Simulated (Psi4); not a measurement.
# CCSD(T)/6-31G(d) (spherical functions) run of C2H7AlO (SMILES C[CH2][AlH][OH])

What is the vertical ionisation energy of C2H7AlO at CCSD(T)/6-31G* (spherical functions)? The job is set up through a QCSchema input.

The calculation is run with Psi4 1.11.

## (1) The molecule

C2H7AlO has 11 atoms, charge 0, and is taken as a singlet. As SMILES, `C[CH2][AlH][OH]`. Geometry: relaxed at PBE0-D4/def2-TZVP. This is one conformer, not always the lowest.

Bond lengths: C1–C2 1.529 Å, C2–Al3 1.957 Å, Al3–O4 1.701 Å, C1–H5 1.094 Å, C1–H6 1.094 Å, C1–H7 1.094 Å, C2–H8 1.098 Å, C2–H9 1.098 Å, Al3–H10 1.582 Å, O4–H11 0.956 Å. Some angles: C1–C2–Al3 116.3°, C2–Al3–O4 121.1°, C1–C2–H8 110.2°, C1–C2–H9 110.2°, Al3–C2–H8 107.6°, Al3–C2–H9 107.6°, C2–C1–H5 111.7°, C2–C1–H6 112.3°, C2–C1–H7 111.7°, C2–Al3–H10 123.9°.

## (2) The energy at CCSD(T)/6-31G(d) (spherical functions)

Input file input.json:

```json
{
  "schema_name": "qcschema_input",
  "schema_version": 1,
  "molecule": {
    "schema_name": "qcschema_molecule",
    "schema_version": 2,
    "symbols": ["C", "C", "Al", "O", "H", "H", "H", "H", "H", "H", "H"],
    "geometry": [-2.10061956, 1.56733885, 0.20106686, 0.33240283, 0.73321374, 1.51556035, 2.37066142, -1.79127139, -0.26040426, 1.44110514, -2.97972015, -3.09782804, -3.38449949, -0.02248774, -0.11092692, -3.14185865, 2.97631865, 1.29937568, -1.72078461, 2.40618827, -1.64954193, -0.0931635, -0.01889726, 3.40282983, 1.54730775, 2.37500779, 1.8857577, 4.95542882, -2.87748597, 0.77932305, -0.08277, -2.4757302, -3.92647294],
    "molecular_charge": 0,
    "molecular_multiplicity": 1,
    "fix_symmetry": "c1"
  },
  "driver": "energy",
  "model": {
    "method": "ccsd(t)",
    "basis": "6-31G*"
  },
  "keywords": {
    "puream": true,
    "e_convergence": 1e-09,
    "d_convergence": 1e-08,
    "scf_type": "pk",
    "num_frozen_docc": 8
  }
}
```

Started as:

```bash
$ psi4 --qcschema input.json -n 1 --memory 2200MB
```

stdout:

```text
[...]
  Running in c1 symmetry.
[...]
  Nuclear repulsion =  154.697806253555740
[...]
  Multiplicity = 1
[...]
  Nalpha       = 20
  Nbeta        = 20
[...]
    Number of basis functions: 74
[...]
   @RHF iter   1:  -396.44884409038013   -1.07303e+00   7.87765e-03 DIIS/ADIIS
[...]
   @RHF iter  11:  -396.61547258399105   -6.59384e-12   7.74124e-09 DIIS
[...]
    Orbital Energies [Eh]
    ---------------------
    Doubly Occupied:
       1A    -58.445451     2A    -20.530582     3A    -11.218852
       4A    -11.198299     5A     -4.873542     6A     -3.188960
       7A     -3.186647     8A     -3.184979     9A     -1.292190
      10A     -1.011848    11A     -0.832086    12A     -0.670853
      13A     -0.598619    14A     -0.584202    15A     -0.519271
      16A     -0.512482    17A     -0.489147    18A     -0.484204
      19A     -0.469099    20A     -0.387448
[...]
  @RHF Final Energy:  -396.61547258399105
   => Energetics <=
    Nuclear Repulsion Energy =            154.6978062535557399
    One-Electron Energy =                -855.2690350122304608
    Two-Electron Energy =                 303.9557561746836427
    Total Energy =                       -396.6154725839910498
[...]
 Multipole Moments:
 ------------------------------------------------------------------------------------
     Multipole            Electronic (a.u.)      Nuclear  (a.u.)        Total (a.u.)
 ------------------------------------------------------------------------------------
 L = 1.  Multiply by 2.5417464519 to convert [e a0] to [Debye]
 Dipole X            :          4.1093850           -4.6868172           -0.5774322
 Dipole Y            :         -4.1956108            4.7045078            0.5088970
 Dipole Z            :         -2.1510283            2.3355370            0.1845087
 Magnitude           :                                                    0.7914844
[...]
      * MP2 total energy                      = -397.109357975692490
[...]
      * CCSD total energy                     = -397.151015392413342
[...]
      * CCSD(T) total energy                  = -397.163078652875413
[...]
```

The result, in JSON:

```text
{
 "driver": "energy",
 "model": {
  "method": "ccsd(t)",
  "basis": "6-31G*"
 },
 "success": true,
 "return_result": -397.1630786528754,
 "properties": {
  "calcinfo_nbasis": 74,
  "calcinfo_nmo": 74,
  "calcinfo_nalpha": 20,
  "calcinfo_nbeta": 20,
  "calcinfo_natom": 11,
  "nuclear_repulsion_energy": 154.69780625355574,
  "return_energy": -397.1630786528754,
  "scf_one_electron_energy": -855.2690350122305,
  "scf_two_electron_energy": 303.95575617468364,
  "scf_dipole_moment": [-0.5774321850795587, 0.5088970306108314, 0.18450866883148986],
  "scf_total_energy": -396.61547258399105,
  "scf_iterations": 11,
  "mp2_same_spin_correlation_energy": -0.11796937441321975,
  "mp2_opposite_spin_correlation_energy": -0.3759160172893365,
  "mp2_singles_energy": -8.684864025393253e-28,
  "mp2_doubles_energy": -0.49388539170255624,
  "mp2_correlation_energy": -0.49388539170255624,
  "mp2_total_energy": -397.1093579756925,
  "ccsd_same_spin_correlation_energy": -0.10751067231137024,
  "ccsd_opposite_spin_correlation_energy": -0.42803213611208213,
  "ccsd_singles_energy": 0.0,
  "ccsd_doubles_energy": -0.5355428084234524,
  "ccsd_correlation_energy": -0.5355428084234521,
  "ccsd_total_energy": -397.15101539241334,
  "ccsd_iterations": 17,
  "ccsd_prt_pr_correlation_energy": -0.5476060688855102,
  "ccsd_prt_pr_total_energy": -397.1630786528754
 }
}
```

Wall time 22 s (1 thread of AMD EPYC 7R43 (Zen 3), shared host); peak memory 0.38 GiB.

## (3) The doublet cation

Input file input.json:

```json
{
 "schema_name": "qcschema_input",
 "schema_version": 1,
 "molecule": {
  "schema_name": "qcschema_molecule",
  "schema_version": 2,
  "symbols": ["C", "C", "Al", "O", "H", "H", "H", "H", "H", "H", "H"],
  "geometry": [-2.10061956, 1.56733885, 0.20106686, 0.33240283, 0.73321374, 1.51556035, 2.37066142, -1.79127139, -0.26040426, 1.44110514, -2.97972015, -3.09782804, -3.38449949, -0.02248774, -0.11092692, -3.14185865, 2.97631865, 1.29937568, -1.72078461, 2.40618827, -1.64954193, -0.0931635, -0.01889726, 3.40282983, 1.54730775, 2.37500779, 1.8857577, 4.95542882, -2.87748597, 0.77932305, -0.08277, -2.4757302, -3.92647294],
  "molecular_charge": 1,
  "molecular_multiplicity": 2,
  "fix_symmetry": "c1",
  "fix_com": true,
  "fix_orientation": true
 },
 "driver": "energy",
 "model": {
  "method": "ccsd(t)",
  "basis": "6-31G*"
 },
 "keywords": {
  "reference": "uhf",
  "puream": true,
  "e_convergence": 1e-09,
  "d_convergence": 1e-08,
  "scf_type": "pk",
  "num_frozen_docc": 8,
  "maxiter": 100
 }
}
```

Started as:

```bash
$ psi4 --qcschema input.json -n 1 --memory 2200MB
```

stdout:

```text
[...]
  Running in c1 symmetry.
[...]
  Nuclear repulsion =  154.697806253555740
[...]
  Multiplicity = 2
[...]
  Nalpha       = 20
  Nbeta        = 19
[...]
    Number of basis functions: 74
[...]
   @UHF iter   1:  -396.11628501885372   -7.40475e-01   7.13752e-03 ADIIS/DIIS
[...]
   @UHF iter  19:  -396.27918070021019   -2.55795e-12   5.23440e-09 DIIS
[...]
   @S^2 Observed:                7.718912991E-01
[...]
    Orbital Energies [Eh]
    ---------------------
    Alpha Occupied:
       1A    -58.721381     2A    -20.734522     3A    -11.518357
       4A    -11.443902     5A     -5.144482     6A     -3.462037
       7A     -3.458051     8A     -3.454636     9A     -1.491459
      10A     -1.297357    11A     -1.103281    12A     -0.879623
      13A     -0.864860    14A     -0.853541    15A     -0.784972
      16A     -0.736718    17A     -0.730945    18A     -0.700958
      19A     -0.681931    20A     -0.680597
    Alpha Virtual:
      21A     -0.109381    22A     -0.077188    23A     -0.037886
      24A      0.030465    25A      0.042503    26A      0.046024
[...]
  @UHF Final Energy:  -396.27918070021019
   => Energetics <=
    Nuclear Repulsion Energy =            154.6978062535557399
    One-Electron Energy =                -845.4971094560246456
    Two-Electron Energy =                 294.5201225022586868
    Total Energy =                       -396.2791807002101905
  UHF NO Occupations:
  HONO-2 :   18  A 1.9985631
  HONO-1 :   19  A 1.9920473
  HONO-0 :   20  A 1.0000000
  LUNO+0 :   21  A 0.0079527
  LUNO+1 :   22  A 0.0014369
[...]
 Multipole Moments:
 ------------------------------------------------------------------------------------
     Multipole            Electronic (a.u.)      Nuclear  (a.u.)        Total (a.u.)
 ------------------------------------------------------------------------------------
 L = 1.  Multiply by 2.5417464519 to convert [e a0] to [Debye]
 Dipole X            :        -29.5790096           29.8177995            0.2387899
 Dipole Y            :         31.3377831          -30.9580602            0.3797229
 Dipole Z            :         17.0500697          -16.1877720            0.8622978
 Magnitude           :                                                    0.9719915
[...]
      * MP2 total energy                      = -396.755806705209295
[...]
      * CCSD total energy                     = -396.801621565957646
[...]
      * CCSD(T) total energy                     = -396.814602758569606
[...]
```

The result, in JSON:

```text
{
 "driver": "energy",
 "model": {
  "method": "ccsd(t)",
  "basis": "6-31G*"
 },
 "success": true,
 "return_result": -396.8146027585696,
 "properties": {
  "calcinfo_nbasis": 74,
  "calcinfo_nmo": 74,
  "calcinfo_nalpha": 20,
  "calcinfo_nbeta": 19,
  "calcinfo_natom": 11,
  "nuclear_repulsion_energy": 154.69780625355574,
  "return_energy": -396.8146027585696,
  "scf_one_electron_energy": -845.4971094560246,
  "scf_two_electron_energy": 294.5201225022587,
  "scf_dipole_moment": [0.23878992669859755, 0.3797229278842451, 0.862297768538447],
  "scf_total_energy": -396.2791807002102,
  "scf_iterations": 19,
  "mp2_same_spin_correlation_energy": -0.11412196023680121,
  "mp2_opposite_spin_correlation_energy": -0.36250404476252246,
  "mp2_singles_energy": -2.45994514539393e-28,
  "mp2_doubles_energy": -0.47662600499932367,
  "mp2_correlation_energy": -0.47662600499932367,
  "mp2_total_energy": -396.7558067052093,
  "ccsd_same_spin_correlation_energy": -0.10532120728850913,
  "ccsd_opposite_spin_correlation_energy": -0.41711965845914833,
  "ccsd_singles_energy": 5.834609712695231e-17,
  "ccsd_doubles_energy": -0.5224408657476575,
  "ccsd_correlation_energy": -0.5224408657476574,
  "ccsd_total_energy": -396.80162156595765,
  "ccsd_iterations": 23,
  "ccsd_prt_pr_correlation_energy": -0.5354220583596566,
  "ccsd_prt_pr_total_energy": -396.8146027585696
 }
}
```

Run time: 79 s. Hardware: 1 thread of AMD EPYC 7R43 (Zen 3), shared host; peak memory 0.39 GiB.

## (4) Summary of results

At CCSD(T)/6-31G* (spherical functions), 8 core orbitals frozen:

| quantity | value |
| --- | --- |
| singlet C2H7AlO: total energy | -397.16308 Eh |
| singlet C2H7AlO: HOMO energy (Hartree–Fock orbitals) | -10.54 eV |
| singlet C2H7AlO: LUMO energy (Hartree–Fock orbitals) | 2.30 eV |
| singlet C2H7AlO: HOMO–LUMO gap (Hartree–Fock orbitals) | 12.84 eV |
| singlet C2H7AlO: correlation energy (8 core orbitals frozen) | -547.6 mEh |
| singlet C2H7AlO: (T) correction | -12.06 mEh |
| singlet C2H7AlO: T1 diagnostic | 0.013 |
| doublet cation: total energy | -396.81460 Eh |
| doublet cation: HOMO energy (Hartree–Fock orbitals) (highest over α and β) | -17.70 eV |
| doublet cation: LUMO energy (Hartree–Fock orbitals) (lowest over α and β) | -7.79 eV |
| doublet cation: correlation energy (8 core orbitals frozen) | -535.4 mEh |
| doublet cation: (T) correction | -12.98 mEh |
| doublet cation: ⟨S²⟩ of the reference determinant | 0.772 |
| doublet cation: T1 diagnostic | 0.036 |
| vertical ionisation energy (to the doublet cation) | 9.483 eV |

What this shows: The vertical ionisation energy comes to 9.48 eV (915 kJ/mol). The triples (singlet C2H7AlO) make up 2.2 % of the correlation energy. The triples (doublet cation) make up 2.4 % of the correlation energy.
